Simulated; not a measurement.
C₃H₆GeO, SMILES C#C[CH](O)[GeH3], a ladder of methods at one geometry

Program: the DFT code, driven from Python.

`c3h6geo.xyz`
```text
11

C    -0.31330    1.82100    1.54270
C    -0.15960    0.76650    1.07300
C     0.06210   -0.56490    0.50400
O    -0.95990   -1.37310    0.67100
Ge    0.58800   -0.42750   -1.38410
H    -0.54260    2.84420    1.93060
H     0.97200   -1.02110    1.06860
H    -1.72390   -0.97540    0.11760
H    -0.57540    0.24780   -2.11190
H     1.85830    0.45910   -1.47730
H     0.85970   -1.83370   -1.91340
```

The cells in order, each with its output:

**Cell 1**
```python
from pathlib import Path

import dft as az
import numpy as np

BASIS = "def2-SVP"

geometry = az.Crystal.molecule_from_extxyz("c3h6geo.xyz")
```

**Cell 2**
```python
calculation = geometry.calculation().basis(gaussian=BASIS)
```

**Cell 3**
```python
print("functional    E (Ha)        dipole (D)   HOMO (eV)  LUMO (eV)")
for name in ["pbe0", "r2scan0", "hse06", "lc_wpbe", "hf", "r2scan"]:
    summary = calculation.functional(name).forces().orbitals().run(runs_dir="runs").report
    lines = Path(summary["orbitals_path"]).read_text().splitlines()
    field_of = lambda key: [line.split("=")[1].strip() for line in lines if line.startswith(key)]
    orbitals = [(27.211386 * float(e), s, float(n)) for e, s, n in zip(field_of("Ene="), field_of("Spin="), field_of("Occup="))]
    homo = max(e for e, _, n in orbitals if n > 0.5)
    lumo = min(e for e, _, n in orbitals if n < 0.5)
    dipole = 4.803205 * np.linalg.norm(summary["charge_distribution"]["dipole_moment_e_ang"])
    print(f"{name:10s} {summary['free_energy_ev'] / 27.211386246:14.6f} {dipole:9.3f} {homo:11.3f} {lumo:10.3f}")
```
Output:
```text
functional    E (Ha)        dipole (D)   HOMO (eV)  LUMO (eV)
pbe0         -2269.142407     1.119      -7.106      0.399
r2scan0      -2269.466027     1.176      -7.306      0.600
hse06        -2269.132744     1.116      -6.709      0.017
lc_wpbe      -2269.231484     1.199      -9.732      2.698
hf           -2266.799780     1.373     -10.069      3.668
r2scan       -2269.508962     1.079      -6.080     -0.185
```

What to keep in mind:
- Total energies depend on the basis set; only differences at equal settings carry meaning.
- The geometry is a force-field or estimated start, not a minimum of this method, and the basis set is short of its limit. A lower total doesn't mark the better method: functionals have no common bound, and MP2 and coupled cluster aren't variational.
- Levels such as HOMO and LUMO are orbital energies: with these approximate functionals they aren't the ionisation energy and electron affinity, and their gap isn't the fundamental gap.
- hse06 follows the composition of plane-wave codes, whose totals differ by tens of mHa, up to about 0.1 Ha, from the form usual in Gaussian-basis programs (wpbeh).
- Wall time of the script: 44 s on 1 thread of Arm Neoverse V1, on a shared host, peak memory 0.37 GiB.

(Lines on the test bed's own set-up are left out of the output.)
